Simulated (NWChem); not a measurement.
**One shape, several levels: CH2GaNO (SMILES N#C[O][GaH2])**

Wanted: a comparison of 4 runs (HF/STO-3G, HF/3-21G, B3LYP/6-31G*) of CH2GaNO. 

Program for the calculation: NWChem 7.3.0.

### Step 1. The molecule

CH2GaNO has 6 atoms, charge 0, and is taken as a singlet. As SMILES, `N#C[O][GaH2]`. The shape comes from GFN2-xTB, which is rough for such elements, and wasn't checked as a minimum.

Bond lengths: N1–C2 1.143 Å, C2–O3 1.263 Å, O3–Ga4 1.746 Å, Ga4–H5 1.542 Å, Ga4–H6 1.541 Å. Angles: N1–C2–O3 179.9°, C2–O3–Ga4 179.9°, O3–Ga4–H5 114.9°, O3–Ga4–H6 114.1°, H5–Ga4–H6 131.1°.

### Step 2. Energy and forces at HF/STO-3G (run 1)

ch2gano.nw

```
start ch2gano
memory total 2200 mb
charge 0
geometry units angstroms noautosym nocenter noautoz
  N        1.603090      -2.202450       0.936920
  C        0.967830      -1.328100       0.564040
  O        0.265220      -0.361840       0.154100
  Ga      -0.707940       0.971400      -0.415320
  H       -0.591180       1.260930      -1.925730
  H       -1.537040       1.660070       0.685990
end
basis spherical bse
  * library STO-3G
end
scf
  thresh 1e-08
  maxiter 80
  noprint "final vectors analysis"
end
task scf gradient
```

Run with:

```bash
$ nwchem ch2gano.nw > ch2gano.out
```

The log of the run:

```text
[...]
  functions       =    35
[...]
  wavefunction    = RHF
[...]
         Total SCF energy =  -2067.003831934347
      One-electron energy =  -3324.657689168428
      Two-electron energy =   1042.626508656343
 Nuclear repulsion energy =    215.027348577738
        Time for solution =      2.8s
[...]
                         RHF ENERGY GRADIENTS
    atom               coordinates                        gradient
                 x          y          z           x          y          z
   1 N       3.029401  -4.162027   1.770522   -0.035464   0.048763  -0.020713
   2 C       1.828934  -2.509745   1.065881    0.019218  -0.026371   0.011263
   3 O       0.501193  -0.683778   0.291207    0.075827  -0.104090   0.044532
   4 Ga     -1.337813   1.835680  -0.784841   -0.027489   0.037483  -0.016342
   5 H      -1.117168   2.382812  -3.639102    0.000299   0.015334  -0.054936
   6 H      -2.904584   3.137077   1.296333   -0.032392   0.028882   0.036196
[...]
```

Run time: 4.5 s. Hardware: 1 thread of AMD EPYC 9R45 (Zen 5), shared host; peak memory 0.099 GiB.

### Step 3. Energy and forces at HF/3-21G (run 2)

sp.nw

```
start sp
title "CH2GaNO"
memory 2200 mb
charge 0
geometry units angstroms noautosym nocenter noautoz
   N      1.603090    -2.202450     0.936920
   C      0.967830    -1.328100     0.564040
   O      0.265220    -0.361840     0.154100
   Ga    -0.707940     0.971400    -0.415320
   H     -0.591180     1.260930    -1.925730
   H     -1.537040     1.660070     0.685990
end
basis spherical bse
   N library 3-21G
   C library 3-21G
   O library 3-21G
   Ga library 3-21G
   H library 3-21G
end
scf
   thresh 1e-08
   maxiter 80
end
task scf gradient
```

Run with:

```bash
$ nwchem sp.nw > sp.out
```

The log of the run:

```text
[...]
  functions       =    53
[...]
  wavefunction    = RHF
[...]
         Total SCF energy =  -2081.251138629027
      One-electron energy =  -3329.647021804317
      Two-electron energy =   1033.368534597553
 Nuclear repulsion energy =    215.027348577738
        Time for solution =      2.0s
[...]
                         RHF ENERGY GRADIENTS
    atom               coordinates                        gradient
                 x          y          z           x          y          z
   1 N       3.029401  -4.162027   1.770522   -0.001776   0.002407  -0.000934
   2 C       1.828934  -2.509745   1.065881   -0.000571   0.000814  -0.000483
   3 O       0.501193  -0.683778   0.291207    0.004537  -0.006293   0.003191
   4 Ga     -1.337813   1.835680  -0.784841   -0.006633   0.008942  -0.003984
   5 H      -1.117168   2.382812  -3.639102    0.000415  -0.001981   0.005419
   6 H      -2.904584   3.137077   1.296333    0.004028  -0.003889  -0.003210
[...]
```

Run time: 3.6 s. Hardware: 1 thread of AMD EPYC 9R45 (Zen 5), shared host; peak memory 0.099 GiB.

Run 3 isn't shown in full; the table further down has it.

### Step 4. Energy and forces at B3LYP/6-31G(d) (spherical functions) (run 4)

ch2gano.xyz

```xyz
6

N      1.603090    -2.202450     0.936920
C      0.967830    -1.328100     0.564040
O      0.265220    -0.361840     0.154100
Ga    -0.707940     0.971400    -0.415320
H     -0.591180     1.260930    -1.925730
H     -1.537040     1.660070     0.685990
```

run.py

```python
from ase.io import read
from ase.calculators.nwchem import NWChem

molecule = read('ch2gano.xyz')

calc = NWChem(
    label='ch2gano',
    theory='dft',
    memory='2200 mb',
    basis='6-31G*',
    basispar='spherical bse',
    dft={'xc': 'b3lyp', 'mult': '1', 'grid': 'xfine', 'convergence': 'energy 1e-08', 'iterations': '100', 'mulliken': None},
)
molecule.calc = calc

forces = molecule.get_forces()
e = molecule.get_potential_energy()
print(f"E = {e:.6f} eV")
print("forces (eV/A):")
for s, f in zip(molecule.symbols, forces):
    print(f"{s:2s} {f[0]:10.5f} {f[1]:10.5f} {f[2]:10.5f}")
print("dipole (e A):", molecule.get_dipole_moment().round(4))
```

Run with:

```bash
$ export ASE_NWCHEM_COMMAND="nwchem PREFIX.nwi > PREFIX.nwo"
$ python run.py
```

The log of the run:

```text
E = -56976.975165 eV
forces (eV/A):
N     1.78861   -2.45977    1.04531
C    -1.64319    2.25805   -0.96154
O     0.87011   -1.18574    0.49483
Ga   -0.97620    1.34289   -0.57392
H     0.09955   -0.03558   -0.30478
H    -0.13889    0.08022    0.30015
dipole (e A): [-0.6531  0.8968 -0.3852]
```

The calculator wrote ch2gano.nwi:

```
title "ch2gano"

permanent_dir ch2gano

scratch_dir ch2gano

start ch2gano

geometry units angstrom nocenter noautosym noautoz
  N  1.6030899999999999e+00 -2.2024499999999998e+00 9.3691999999999998e-01
  C  9.6782999999999997e-01 -1.3281000000000001e+00 5.6403999999999999e-01
  O  2.6522000000000001e-01 -3.6183999999999999e-01 1.5409999999999999e-01
  Ga -7.0794000000000001e-01 9.7140000000000004e-01 -4.1532000000000002e-01
  H  -5.9118000000000004e-01 1.2609300000000001e+00 -1.9257299999999999e+00
  H  -1.5370400000000000e+00 1.6600699999999999e+00 6.8598999999999999e-01
end

memory 2200 mb

basis spherical bse noprint
   * library 6-31G*
end

dft
  xc b3lyp
  mult 1
  grid xfine
  convergence energy 1e-08
  iterations 100
  mulliken
end

task dft gradient
```

ch2gano.nwo:

```text
Northwest Computational Chemistry Package (NWChem) 7.3.0
             --------------------------------------------------------

           Job information
           ---------------

    nwchem branch   = 7.3.0
    use scalapack   = T
    input           = ch2gano.nwi
    prefix          = ch2gano.
    data base       = ch2gano/ch2gano.db
    status          = startup
    nproc           =        1

           Memory information
           ------------------

    heap     =     72089596 doubles =      550.0 Mbytes
    stack    =     72089601 doubles =      550.0 Mbytes
    global   =    144179200 doubles =     1100.0 Mbytes (distinct from heap & stack)
    total    =    288358397 doubles =     2200.0 Mbytes
    verify   = yes
    hardfail = no

[... 104 lines left out ...]
  convergence criterion.
[... 42 lines left out ...]
          Spatial weights used:  Erf1
[... 31 lines left out ...]
 Total energy =   -2092.080906
[... 53 lines left out ...]
         Total DFT energy =    -2093.865233971948
[... 3 lines left out ...]
 Nuclear repulsion energy =      215.027348577737
[... 620 lines left out ...]
          Convergence on gradient requested:  5.00D-04
[... 29 lines left out ...]
          total energy or number of iterations.
[... 37 lines left out ...]
                 ----------------------------------------
                 |  Time  |  1-e(secs)   |  2-e(secs)   |
                 ----------------------------------------
                 |  CPU   |       0.00   |       5.77   |
                 ----------------------------------------
                 |  WALL  |       0.00   |       5.77   |
                 ----------------------------------------

 Task  times  cpu:       23.0s     wall:       23.0s
 Total times  cpu:       23.1s     wall:       23.1s
```

Run time: 24 s. Hardware: 1 thread of AMD EPYC 9R45 (Zen 5), shared host; peak memory 0.14 GiB.

### Step 5. Overview of the runs

| run | level | Cartesian functions | iteration cap | energy (Eh) | dipole moment (D) | largest force (eV/Å) | wall time |
| --- | --- | --- | --- | --- | --- | --- | --- |
| 1 | HF/STO-3G | no | 80 | -2067.003832 | 4.58 | 7.007 | 4.5 s |
| 2 | HF/3-21G | no | 80 | -2081.251139 | 5.82 | 0.608 | 3.6 s |
| 3 | B3LYP/6-31G* (Cartesian functions) | yes | 100 | -2093.875265 | – | 3.215 | 25 s |
| 4 | B3LYP/6-31G* (spherical functions) | no | 100 | -2093.865234 | 5.64 | 3.216 | 24 s |

### Step 6. Results

```
                       quantity           value
            run 4: total energy  -2093.86523 Eh
           run 4: dipole moment          5.64 D
             run 4: HOMO energy        -7.67 eV
             run 4: LUMO energy        -2.47 eV
           run 4: HOMO–LUMO gap         5.20 eV
run 4: largest force on an atom      3.216 eV/Å
```

Over runs 1, 2, 4 the dipole moment (its size) runs from 4.58 D (HF/STO-3G) to 5.82 D (HF/3-21G). In run 1 the basis is minimal, so the values are rough. All runs together took 58 s, the longest 25 s.
